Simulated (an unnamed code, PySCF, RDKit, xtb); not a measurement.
# Solving GaSi2H4OF, step by step

Given the formula GaSi2H4OF and nothing else, which arrangement of the atoms is the most stable in the gas at 298.15 K, and what are its properties?

Plan: many cheap relaxations first (GFN2-xTB), then density-functional screening, relaxation at PBE0-D3(BJ)/def2-SVP, vibrations and a final energy. The numbers are computed, not measured.

9 further runs of the same task are left out: 2 for a known fault of the program, 7 set aside as unsound or not needed.

**1. Drawing up candidates**

All bonding patterns within simple valence rules are listed by program: one Lewis structure each, at most two rings and one unusual centre or charged pair. O–O, O–halogen and N–halogen bonds and N–N–N chains are not drawn. That gives 44 candidates.

c007 O=[Si]([SiH3])[GaH][F]; c067 [F][Ga]1[O][SiH2][SiH2]1; c084 [F][GaH][O][SiH]=[SiH2]; c090 F[Si@@H]1O[SiH2][GaH]1; c093 F[Si@@H]1[O][Ga]1[SiH3]; c111 F/[SiH]=[SiH]/[O][GaH2]; c114 O/[SiH]=[SiH]\[GaH][F]; c132 F[Si@@H]1[O][GaH][SiH2]1; c178 O/[Si](F)=[SiH]\[GaH2]; c202 O/[Si]([GaH2])=[SiH]\F; c203 F[Si@]1([SiH3])[O][GaH]1; c231 O=[SiH][SiH2][GaH][F]; c261 F[SiH2][Ga]1[O][SiH2]1; c271 [OH][Ga]([F])[SiH]=[SiH2]; c272 [F][Ga]1[O][Si@@H]1[SiH3]; c301 F/[SiH]=[SiH]\[O][GaH2]; c327 O=[Si](F)[GaH][SiH3]; c412 F[Si](=[SiH2])[O][GaH2]; c416 F[Si@H]1O[Si@@H]1[GaH2]; c439 [F][Ga]1[SiH2]O[SiH2]1; c442 [OH][GaH][Si](F)=[SiH2]; c483 [OH][GaH]/[SiH]=[SiH]/F; c494 O=[Si]([GaH2])[SiH2]F; c495 F[Si@@H]1[SiH2][O][GaH]1; c505 [OH][Ga]1[SiH2][Si@@H]1F; c597 F[Si@@H]1O[Si@@H]1[GaH2]; c624 O=[Si](F)[SiH2][GaH2]; c661 O/[SiH]=[Si](\F)[GaH2]; c672 O/[Si]([GaH2])=[SiH]/F; c677 O/[SiH]=[SiH]/[GaH][F]; c681 [OH][GaH]/[SiH]=[SiH]\F; c684 O=[SiH][Ga]([F])[SiH3]; c748 F[Si@]1([GaH2])O[SiH2]1; c759 O=[SiH][Si@H](F)[GaH2]; c786 O/[SiH]=[Si](/F)[GaH2]; c793 O/[Si](F)=[SiH]/[GaH2]; c847 O[Si@H]1[GaH][Si@@H]1F; c913 O[Si@]1(F)[SiH2][GaH]1; c924 O[Si](=[SiH2])[GaH][F]; c958 [F][GaH][Si@@H]1O[SiH2]1; and 4 more.

Candidates are built by distance geometry, with a force field where one applies, in up to four conformers (letters a to d). 8 starts with atoms placed at random are added, to find patterns that the rules miss.

**2. Cheap relaxation of all starts**

All 114 starts are relaxed the same way. One of them, c505a (enumerated, embedded by distance geometry and UFF), in full:

Contents of start.xyz:

```xyz
9
c505a
F      2.697118    -0.873472     0.040456
Ga     0.995512     1.439766     1.834393
O     -0.447487     0.262358     1.051580
Si     1.977030     2.242424    -0.200995
Si     2.178850     0.414712     1.024803
H     -1.180705     0.686113     0.565446
H      3.183772     2.436322    -1.005811
H      0.800494     2.073458    -1.102661
H      3.140304     0.643852     2.067313
```

Launch:

```sh
$ xtb start.xyz --gfn 2 --opt
```

The program printed (excerpt; [...] marks lines left out):

```text
* xtb version 6.7.1
[...]
          :  # basis functions                  42          :
[...]
          :  # electrons                        28          :
[...]
          :  Hamiltonian                  GFN2-xTB          :
[...]
          :  net charge                          0          :
          :  unpaired electrons                  0          :
[...]
   *** convergence criteria satisfied after 16 iterations ***
[...]
   *** GEOMETRY OPTIMIZATION CONVERGED AFTER 100 ITERATIONS ***
[...]
   *** convergence criteria satisfied after 3 iterations ***
[...]
         ::                     SUMMARY                     ::
         :::::::::::::::::::::::::::::::::::::::::::::::::::::
         :: total energy             -15.632690609516 Eh    ::
         :: gradient norm              0.000498994596 Eh/a0 ::
         :: HOMO-LUMO gap              2.307091513581 eV    ::
         ::.................................................::
         :: SCC energy               -15.687897974139 Eh    ::
         :: -> isotropic ES            0.075769752620 Eh    ::
         :: -> anisotropic ES         -0.013542904620 Eh    ::
         :: -> anisotropic XC         -0.020384594642 Eh    ::
         :: -> dispersion             -0.007563886551 Eh    ::
         :: repulsion energy           0.055207364623 Eh    ::
         :: add. restraining           0.000000000000 Eh    ::
         :: total charge               0.000000000000 e     ::
         :::::::::::::::::::::::::::::::::::::::::::::::::::::
[...]
        14        2.0000           -0.3320851              -9.0365 (HOMO)
        15                         -0.2473010              -6.7294 (LUMO)
[...]
          | TOTAL ENERGY              -15.632690609516 Eh   |
          | GRADIENT NORM               0.000498994596 Eh/α |
          | HOMO-LUMO GAP               2.307091513581 eV   |
           -------------------------------------------------
[...]
```

**3. The minima found**

114 of the 114 relaxations converged; 28 ended on a minimum already found. 86 distinct structures remain, the lowest 22 here:

| label | start | SMILES after | spin | energy (kcal/mol) | note |
| --- | --- | --- | --- | --- | --- |
| c969a | drawn | [F][SiH2][SiH2][O][Ga] ‡ | singlet | 0.0 | bonds changed |
| c261a | drawn | [F][SiH2][SiH2][O][Ga] ‡ | singlet | 4.5 | bonds changed |
| c969b | drawn | [F][SiH2][SiH2][O][Ga] ‡ | singlet | 4.7 | bonds changed |
| c203b | drawn | [F][SiH]([SiH3])[O][Ga] ‡ | singlet | 5.7 | bonds changed |
| c969c | drawn | [F][SiH2][SiH2][O][Ga] ‡ | singlet | 5.9 | bonds changed |
| c272a | drawn | [F][Ga].[O][SiH][SiH3] ‡ | singlet | 10.1 | loosely bound |
| c272c | drawn | [F][Ga].[O][SiH][SiH3] ‡ | singlet | 10.1 | loosely bound |
| c261b | drawn | [F][SiH2][O]1[SiH2][Ga]1 ‡ | singlet | 16.7 | bonds changed |
| c439b | drawn | [F][Ga]1[SiH2]O[SiH2]1 | singlet | 23.4 |  |
| c067b | drawn | [F][Ga]1[O][SiH2][SiH2]1 | singlet | 29.4 |  |
| c261c | drawn | [F][Ga][SiH2].[O][SiH2] ‡ | singlet | 31.2 | loosely bound |
| c327b | drawn | [F][GaH]1([SiH3])[O][Si]1 ‡ | singlet | 32.7 | bonds changed |
| c090a | drawn | [F][GaH]1[SiH][O][SiH2]1 ‡ | singlet | 33.9 | bonds changed |
| c981b | drawn and random | [F][Ga].[OH][SiH2][SiH] ‡ | singlet | 39.6 | loosely bound |
| c684c | drawn | O=[SiH][Ga]([F])[SiH3] | singlet | 39.7 |  |
| c684a | drawn | O=[SiH][Ga]([F])[SiH3] | singlet | 39.7 |  |
| c271b | drawn | [OH][SiH2][SiH][Ga][F] ‡ | singlet | 40.5 | bonds changed |
| c271a | drawn | [OH][SiH2][SiH][Ga][F] ‡ | singlet | 40.6 | bonds changed |
| c395 | random | [F][SiH2][Si][O][Ga].[H][H] ‡ | singlet | 41.2 | fell apart |
| c144 | random | [F][GaH][SiH2][O][SiH] ‡ | singlet | 41.6 |  |
| c327c | drawn | [O][Si][GaH]([F])[SiH3] ‡ | singlet | 43.2 | bonds changed |
| c412c | drawn | [F][GaH2][O][Si][SiH2] ‡ | singlet | 43.4 | bonds changed |

‡ marks the bonded skeleton alone, with all bonds drawn single: no Lewis structure was assigned that passes a check against the bond lengths.

**4. Second filter: single points**

A choice of the minima (the low ones first, few conformers of a pattern, up to a cap) and the lowest that fell apart get a single point at r2SCAN-D4/def2-SVP on the tight-binding geometry, and one at HF/STO-3G for comparison. The lowest singlets are also tried as triplets at the same geometry (label ending in t). Within 40 kcal/mol but not screened, among others: c969b, c969c. The first, c969a:

Contents of input.yaml:

```yaml
crystal:
  periodic: [false, false, false]
  atoms:
    - {symbol: F, position_ang: [-0.194173, 1.185577, 1.221225]}
    - {symbol: Ga, position_ang: [0.582887, -1.169656, 2.031909]}
    - {symbol: O, position_ang: [2.043291, -0.563559, 1.007602]}
    - {symbol: Si, position_ang: [0.821628, 2.119201, 0.245750]}
    - {symbol: Si, position_ang: [2.604922, 0.647111, 0.123323]}
    - {symbol: H, position_ang: [-0.123435, 2.334272, -0.851680]}
    - {symbol: H, position_ang: [0.819969, 3.324124, 1.077868]}
    - {symbol: H, position_ang: [2.869281, 0.183726, -1.248408]}
    - {symbol: H, position_ang: [3.836610, 1.180520, 0.727055]}
basis:
  gaussian: {orbitals: def2-SVP}
hamiltonian: {xc: {name: r2SCAN}, dispersion: d4}
scf: {lower_state_search: "off"}
output: {orbitals: {seedname: orbitals}}
```

Launch:

```sh
$ dft run input.yaml --threads 2 --pin off --max-ram 4350MiB --events-out events.jsonl --progress --plain --runs-dir runs
```

The program printed (excerpt; [...] marks lines left out):

```text
Warning: RAYON_NUM_THREADS=2 ignored (pool sized by the plan → 2); use --threads N
Functional definition: r2SCAN
  name "r2SCAN"
[...]
1270 factors; their error is unknown
[...]
mean field -72946.10500951 eV, -2680.7199144536 hartree, gradient 1.7e-6 eV, S^2 0.000000; 0 other end points of the search recorded, 0 dependent functions left out
reference -72946.10502185 eV, -2680.7199149073 hartree; 40, 40 occupied and 76, 76 virtual orbitals, 1270 factors
Total energy: -72946.16920240 eV, -2680.7222734987 hartree
Checks for a lower state left out: stability, starts, cluster_reference, orbital_swaps, neighbouring_geometries, increment
```

It took 1.4 s on 2 threads of Intel Xeon 6975P-C (Granite Rapids), shared host.

Relative energies in kcal/mol, each column from its lowest structure that stays in one piece:

| label | SMILES | spin | GFN2-xTB | HF/STO-3G | r2SCAN-D4/def2-SVP |
| --- | --- | --- | --- | --- | --- |
| c203b | [F][SiH]([SiH3])[O][Ga] ‡ | singlet | 5.7 | 0.0 | 0.0 |
| c969a | [F][SiH2][SiH2][O][Ga] ‡ | singlet | 0.0 | 16.8 | 9.7 |
| c261a | [F][SiH2][SiH2][O][Ga] ‡ | singlet | 4.5 | 8.6 | 10.9 |
| c261b | [F][SiH2][O]1[SiH2][Ga]1 ‡ | singlet | 16.7 | 47.3 | 24.1 |
| c439b | [F][Ga]1[SiH2]O[SiH2]1 | singlet | 23.4 | 47.2 | 34.1 |
| c067b | [F][Ga]1[O][SiH2][SiH2]1 | singlet | 29.4 | 49.6 | 40.0 |
| c272a | [F][Ga].[O][SiH][SiH3] ‡ | singlet | 10.1 | 93.1 | 50.3 |
| c272c | [F][Ga].[O][SiH][SiH3] ‡ | singlet | 10.1 | 93.5 | 50.5 |
| c327b | [F][GaH]1([SiH3])[O][Si]1 ‡ | singlet | 32.7 | 31.3 | 52.1 |
| c090a | [F][GaH]1[SiH][O][SiH2]1 ‡ | singlet | 33.9 | 30.4 | 52.5 |
| c684a | O=[SiH][Ga]([F])[SiH3] | singlet | 39.7 | 70.7 | 64.3 |
| c684c | O=[SiH][Ga]([F])[SiH3] | singlet | 39.7 | 70.8 | 64.5 |
| c981b | [F][Ga].[OH][SiH2][SiH] ‡ | singlet | 39.6 | 89.1 | 64.5 |
| c395 | [F][SiH2][Si][O][Ga].[H][H] ‡ | singlet | 41.2 | 87.2 | 70.0 |
| c203bt | [F][SiH]([SiH3])[O][Ga] ‡ | triplet | – | – | 86.0 |
| c969at | [F][SiH2][SiH2][O][Ga] ‡ | triplet | – | – | 92.0 |
| c261c | [F][Ga][SiH2].[O][SiH2] ‡ | singlet | 31.2 | 171.8 | 96.1 |

‡ marks the bonded skeleton alone, with all bonds drawn single: no Lewis structure was assigned that passes a check against the bond lengths.

Measured from c203b, GFN2-xTB misplaces c261c by 71 kcal/mol against r2SCAN-D4/def2-SVP, so minima dropped on its energies alone could hide the lowest isomer.

**5. A second chance for lost patterns**

Some ordinary bonding patterns rearranged or fell apart under GFN2-xTB. Their starts are relaxed at r2SCAN-D4/def2-SVP instead (label ending in r). The first, c084ar:

Contents of input.yaml:

```yaml
crystal:
  periodic: [false, false, false]
  atoms:
    - {symbol: F, position_ang: [0.682875, 1.506423, 2.350458]}
    - {symbol: Ga, position_ang: [1.734932, 3.024866, 1.793423]}
    - {symbol: O, position_ang: [3.051605, 1.800855, 0.851624]}
    - {symbol: Si, position_ang: [2.341036, 0.968555, -0.430620]}
    - {symbol: Si, position_ang: [1.130375, -0.627767, 0.097375]}
    - {symbol: H, position_ang: [0.733962, 3.457937, 0.572758]}
    - {symbol: H, position_ang: [2.887403, 0.900446, -1.753790]}
    - {symbol: H, position_ang: [0.957275, -0.973997, 1.484273]}
    - {symbol: H, position_ang: [-0.165733, -0.713646, -0.670277]}
basis:
  gaussian:
    orbitals: def2-SVP
hamiltonian:
  xc: r2scan
  dispersion: d4
scf:
  lower_state_search: off
relax:
  f_tol: 0.01
output:
  orbitals: {seedname: orbitals}
```

Launch:

```sh
$ dft run input.yaml --threads 2 --pin off --max-ram 4350MiB --events-out events.jsonl --progress --plain --runs-dir runs
```

The program printed (excerpt; [...] marks lines left out):

```text
Warning: RAYON_NUM_THREADS=2 ignored (pool sized by the plan → 2); use --threads N
[...]
[... 2 set-up lines as earlier in the session ...]
[...]
1270 factors; their error is unknown
[...]
mean field -72941.24793289 eV, -2680.5414201799 hartree, gradient 5.8e-6 eV, S^2 0.000000; 0 other end points of the search recorded, 0 dependent functions left out
[...]
reference -72941.24794561 eV, -2680.5414206474 hartree; 40, 40 occupied and 76, 76 virtual orbitals, 1270 factors
[...]
Atom 5 at     0.091905     3.483260     1.066985 Å, force     0.001527    -0.001494    -0.000147 eV/Å
Atom 6 at     3.888741     0.451679    -1.270848 Å, force    -0.000813     0.000869     0.001412 eV/Å
Atom 7 at     0.892950    -1.340074     1.139768 Å, force    -0.000916    -0.000607     0.002287 eV/Å
Atom 8 at    -0.169615    -0.402749    -0.831939 Å, force     0.003418    -0.001953    -0.000004 eV/Å
Dipole moment:     0.064433    -0.608939    -0.785757 e Å
Checks for a lower state left out: stability, starts, cluster_reference, orbital_swaps, neighbouring_geometries, increment
```

Run time: 61 s. Hardware: 2 threads of Intel Xeon 6975P-C (Granite Rapids), shared host.

Energies at r2SCAN-D4/def2-SVP after that relaxation, from the lowest structure of the screen (which was not relaxed at this level):

| label | SMILES | spin | energy (kcal/mol) |
| --- | --- | --- | --- |
| c084ar | [F][GaH]1[O][SiH][SiH2]1 ‡ | singlet | 44.7 |
| c090ar | F[Si@@H]1O[SiH2][GaH]1 | singlet | 13.7 |
| c111ar | F/[SiH]=[SiH]/[O][GaH2] | singlet | 58.1 |

‡ marks the bonded skeleton alone, with all bonds drawn single: no Lewis structure was assigned that passes a check against the bond lengths.

**6. Relaxing the best candidates**

4 candidates are relaxed at PBE0-D3(BJ)/def2-SVP (chosen among the lowest in one piece). The first, c203b:

Contents of input.yaml:

```yaml
crystal:
  periodic: [false, false, false]
  atoms:
    - {symbol: F, position_ang: [-0.864647, 1.344484, 2.552574]}
    - {symbol: Ga, position_ang: [-0.297474, -2.618981, 1.737024]}
    - {symbol: O, position_ang: [0.238810, -0.907380, 1.960405]}
    - {symbol: Si, position_ang: [0.549908, 0.669265, 2.130773]}
    - {symbol: Si, position_ang: [1.242701, 1.578081, 0.144669]}
    - {symbol: H, position_ang: [1.911446, 2.868771, 0.357107]}
    - {symbol: H, position_ang: [0.169018, 1.834074, -0.827501]}
    - {symbol: H, position_ang: [2.213365, 0.727590, -0.562287]}
    - {symbol: H, position_ang: [1.336756, 0.840217, 3.352054]}
basis:
  gaussian:
    orbitals: def2-SVP
relax:
  f_tol: 0.003
scf:
  lower_state_search: "off"
hamiltonian:
  xc: {name: PBE0}
  dispersion: d3bj
```

Launch:

```sh
$ dft run input.yaml --threads 2 --pin off --max-ram 4350MiB --events-out events.jsonl --progress --plain --runs-dir runs
```

The program printed (excerpt; [...] marks lines left out):

```text
Warning: RAYON_NUM_THREADS=2 ignored (pool sized by the plan → 2); use --threads N
[...]
Functional definition: PBE0
  name "PBE0"
[...]
1174 factors; integrals over basis functions are off by at most 3.3e-4 eV
[...]
mean field -72931.96026489 eV, -2680.2001046766 hartree, gradient 8.6e-6 eV, S^2 0.000000; 0 other end points of the search recorded, 0 dependent functions left out
[...]
Atom 5 at     1.575121     3.058466     0.298556 Å, force     0.000044    -0.000208    -0.000069 eV/Å
Atom 6 at     0.188854     1.444121    -0.880633 Å, force     0.000310     0.000192    -0.000679 eV/Å
Atom 7 at     2.497280     0.908608    -0.355778 Å, force    -0.000574     0.000294     0.000164 eV/Å
Atom 8 at     1.568271     0.762255     3.264370 Å, force    -0.000172    -0.000210    -0.000456 eV/Å
Dipole moment:     0.046791    -0.427963    -0.070057 e Å
Checks for a lower state left out: stability, starts, cluster_reference, orbital_swaps, neighbouring_geometries, increment
```

Run time: 28 s. Hardware: 2 threads of Intel Xeon 6975P-C (Granite Rapids), shared host.

Energy change by step (eV): 0.0000, -0.1352, -0.1481, -0.1550, -0.1568, -0.1603, -0.1624, -0.1610, -0.1631, -0.1639, -0.1643, -0.1645, -0.1648, -0.1648, -0.1648, -0.1648.

After the run. Bond lengths: Ga2–O3 1.822 Å, F1–Si4 1.632 Å, O3–Si4 1.637 Å, Si4–Si5 2.342 Å, Si5–H6 1.496 Å, Si5–H7 1.497 Å, Si5–H8 1.497 Å, Si4–H9 1.492 Å. Some angles: Ga2–O3–Si4 166.4°, F1–Si4–O3 109.4°, F1–Si4–Si5 107.3°, O3–Si4–Si5 109.4°, F1–Si4–H9 106.1°, O3–Si4–H9 110.7°, Si5–Si4–H9 113.8°, Si4–Si5–H6 112.1°, Si4–Si5–H7 109.3°, Si4–Si5–H8 109.7°.

**7. The relaxed candidates**

| label | spin | r2SCAN-D4/def2-SVP (kcal/mol) | PBE0-D3(BJ)/def2-SVP, relaxed (kcal/mol) | time |
| --- | --- | --- | --- | --- |
| c203b | singlet | 0.0 | 0.0 | 28 s |
| c969a | singlet | 9.7 | 7.2 | 17 s |
| c261a | singlet | 10.9 | 8.8 | 25 s |
| c090ar | singlet | 13.7 | 18.2 | 15 s |

c203b: Bond lengths: Ga2–O3 1.822 Å, F1–Si4 1.632 Å, O3–Si4 1.637 Å, Si4–Si5 2.342 Å, Si5–H6 1.496 Å, Si5–H7 1.497 Å, Si5–H8 1.497 Å, Si4–H9 1.492 Å. Some angles: Ga2–O3–Si4 166.4°, F1–Si4–O3 109.4°, F1–Si4–Si5 107.3°, O3–Si4–Si5 109.4°, F1–Si4–H9 106.1°, O3–Si4–H9 110.7°, Si5–Si4–H9 113.8°, Si4–Si5–H6 112.1°, Si4–Si5–H7 109.3°, Si4–Si5–H8 109.7°.

c969a: Bond lengths: Ga2–O3 1.846 Å, F1–Si4 1.663 Å, O3–Si5 1.648 Å, Si4–Si5 2.362 Å, Si4–H6 1.493 Å, Si4–H7 1.493 Å, Si5–H8 1.497 Å, Si5–H9 1.497 Å. Some angles: Ga2–O3–Si5 141.5°, F1–Si4–Si5 100.7°, O3–Si5–Si4 102.3°, F1–Si4–H6 106.5°, F1–Si4–H7 106.5°, Si5–Si4–H6 116.7°, Si5–Si4–H7 116.7°, O3–Si5–H8 112.8°, O3–Si5–H9 112.8°, Si4–Si5–H8 110.7°.

c261a: Bond lengths: Ga2–O3 1.812 Å, F1–Si4 1.635 Å, O3–Si5 1.655 Å, Si4–Si5 2.346 Å, Si4–H6 1.496 Å, Si4–H7 1.496 Å, Si5–H8 1.498 Å, Si5–H9 1.498 Å. Some angles: Ga2–O3–Si5 178.8°, F1–Si4–Si5 111.1°, O3–Si5–Si4 105.8°, F1–Si4–H6 107.9°, F1–Si4–H7 107.9°, Si5–Si4–H6 110.9°, Si5–Si4–H7 110.9°, O3–Si5–H8 111.4°, O3–Si5–H9 111.3°, Si4–Si5–H8 110.4°.

c090ar: Bond lengths: F1–Si4 1.631 Å, Ga2–Si4 2.438 Å, O3–Si4 1.678 Å, Ga2–Si5 2.443 Å, O3–Si5 1.706 Å, Si4–H6 1.490 Å, Si5–H7 1.495 Å, Si5–H8 1.495 Å, Ga2–H9 1.565 Å. Some angles: F1–Si4–Ga2 111.9°, F1–Si4–O3 109.1°, Ga2–Si4–O3 87.2°, Si4–Ga2–Si5 71.2°, Si4–O3–Si5 114.3°, Ga2–Si5–O3 86.5°, F1–Si4–H6 106.0°, Ga2–Si4–H6 130.2°, O3–Si4–H6 109.7°, Si4–Ga2–H9 144.4°.

**8. Vibrations and thermal terms**

The lowest few in one piece go on as finalists (c090ar drops out). Harmonic vibrations at PBE0-D3(BJ)/def2-SVP test each finalist and give the zero-point energy and the thermal terms. The first, c203b:

Contents of input.yaml:

```yaml
crystal:
  periodic: [false, false, false]
  atoms:
    - {symbol: F, position_ang: [-0.758966, 1.428687, 2.648124]}
    - {symbol: Ga, position_ang: [-0.618085, -2.553671, 1.666766]}
    - {symbol: O, position_ang: [0.202971, -0.944080, 1.901984]}
    - {symbol: Si, position_ang: [0.575976, 0.628957, 2.157828]}
    - {symbol: Si, position_ang: [1.268459, 1.602780, 0.143603]}
    - {symbol: H, position_ang: [1.575121, 3.058466, 0.298556]}
    - {symbol: H, position_ang: [0.188854, 1.444121, -0.880633]}
    - {symbol: H, position_ang: [2.497280, 0.908608, -0.355778]}
    - {symbol: H, position_ang: [1.568271, 0.762255, 3.264370]}
basis:
  gaussian:
    orbitals: def2-SVP
magnetization:
  spin_polarized: false
hamiltonian:
  xc: {name: PBE0}
  dispersion: d3bj
scf:
  lower_state_search: "off"
phonons: {}
```

Launch:

```sh
$ dft run input.yaml --threads 2 --pin off --max-ram 4350MiB --events-out events.jsonl --progress --plain --runs-dir runs
```

The program printed (excerpt; [...] marks lines left out):

```text
Warning: RAYON_NUM_THREADS=2 ignored (pool sized by the plan → 2); use --threads N
[... 2 set-up lines as earlier in the session ...]
[...]
1176 factors; integrals over basis functions are off by at most 3.3e-4 eV
[...]
mean field -72932.12667774 eV, -2680.2062202360 hartree, gradient 7.8e-6 eV, S^2 0.000000; 0 other end points of the search recorded, 0 dependent functions left out
[...]
Atom 7 at     2.497280     0.908608    -0.355778 Å, force    -0.000586     0.000293     0.000162 eV/Å
Atom 8 at     1.568271     0.762255     3.264370 Å, force    -0.000174    -0.000208    -0.000457 eV/Å
Dipole moment:     0.046790    -0.427964    -0.070056 e Å
Vibrations: 31.42 39.61 104.37 129.45 201.52 317.68 370.87 458.51 515.13 532.80 808.39 824.96 874.11 903.99 932.61 933.83 1031.56 2215.84 2225.18 2229.50 2236.71 cm⁻¹, zero-point energy 1.110776 eV
Checks for a lower state left out: stability, starts, cluster_reference, orbital_swaps, neighbouring_geometries, increment
```

It took 92 s on 2 threads of Intel Xeon 6975P-C (Granite Rapids), shared host.

**9. Thermal terms of the finalists**

At 298.15 K and 1 atm, ideal gas, rigid rotor and harmonic oscillator:

| label | SMILES | spin | point group | lowest mode (cm⁻¹) | zero-point (kcal/mol) | G − E (kcal/mol) |
| --- | --- | --- | --- | --- | --- | --- |
| c203b | [F][SiH]([SiH3])[O][Ga] ‡ | singlet | C1 | 31 | 25.6 | 2.5 |
| c969a | [F][SiH2][SiH2][O][Ga] ‡ | singlet | Cs | 43 | 26.0 | 4.1 |
| c261a | [F][SiH2][SiH2][O][Ga] ‡ | singlet | Cs | 30 | 25.9 | 3.1 |

Chiral structures get −RT ln 2 for their mirror image.

‡ marks the bonded skeleton alone, with all bonds drawn single: no Lewis structure was assigned that passes a check against the bond lengths.

**10. The final energy**

Single points at CCSD(T)/def2-SVP + MP2/def2-TZVPP - MP2/def2-SVP on the refined geometries decide the order.

c203b, CCSD(T)/def2-SVP:

Edit input.yaml of step 8 so:

```diff
@@ -15,9 +15,4 @@
     orbitals: def2-SVP
-magnetization:
-  spin_polarized: false
-hamiltonian:
-  xc: {name: PBE0}
-  dispersion: d3bj
-scf:
-  lower_state_search: "off"
-phonons: {}
+correlation:
+  method: ccsd_t
+  frozen_orbitals: {Ga: 9, H: 0, F: 1, O: 1, Si: 5}
```

Launch:

```sh
$ dft run input.yaml --threads 2 --pin off --max-ram 4350MiB --events-out events.jsonl --progress --plain --runs-dir runs
```

The program printed (excerpt; [...] marks lines left out):

```text
Warning: RAYON_NUM_THREADS=2 ignored (pool sized by the plan → 2); use --threads N
Functional definition: HF
  name "HF"
[...]
1110 factors; integrals over basis functions are off by at most 1.1e-3 eV
[...]
mean field -72853.65179930 eV, -2677.3223216453 hartree, gradient 8.6e-6 eV, S^2 0.000000; 0 other end points of the search recorded, 0 dependent functions left out
21 core orbitals not correlated: weight in the atoms' cores, before any rotation towards them, 1.000 or more for the frozen orbitals, at most 0.000 for the correlated occupied ones
reference -72853.65179930 eV, -2677.3223216453 hartree; 19, 19 occupied and 76, 76 virtual orbitals, 1110 factors
second order -20.42352498 eV of doubles, -0.00000000 eV of singles
cycle   1  -20.47619717 eV  change   -5.3e-2 eV  update   1.4e-1
[...]
cycle  10  -21.34785379 eV  change   -1.9e-5 eV  update   1.4e-5
perturbative correction -0.55390871 eV, -0.0203557695 hartree
Total energy: -72875.55356179 eV, -2678.1271965714 hartree
```

Run time: 11 s. Hardware: 2 threads of Intel Xeon 6975P-C (Granite Rapids), shared host.

(Continued in part 2 of 2.)
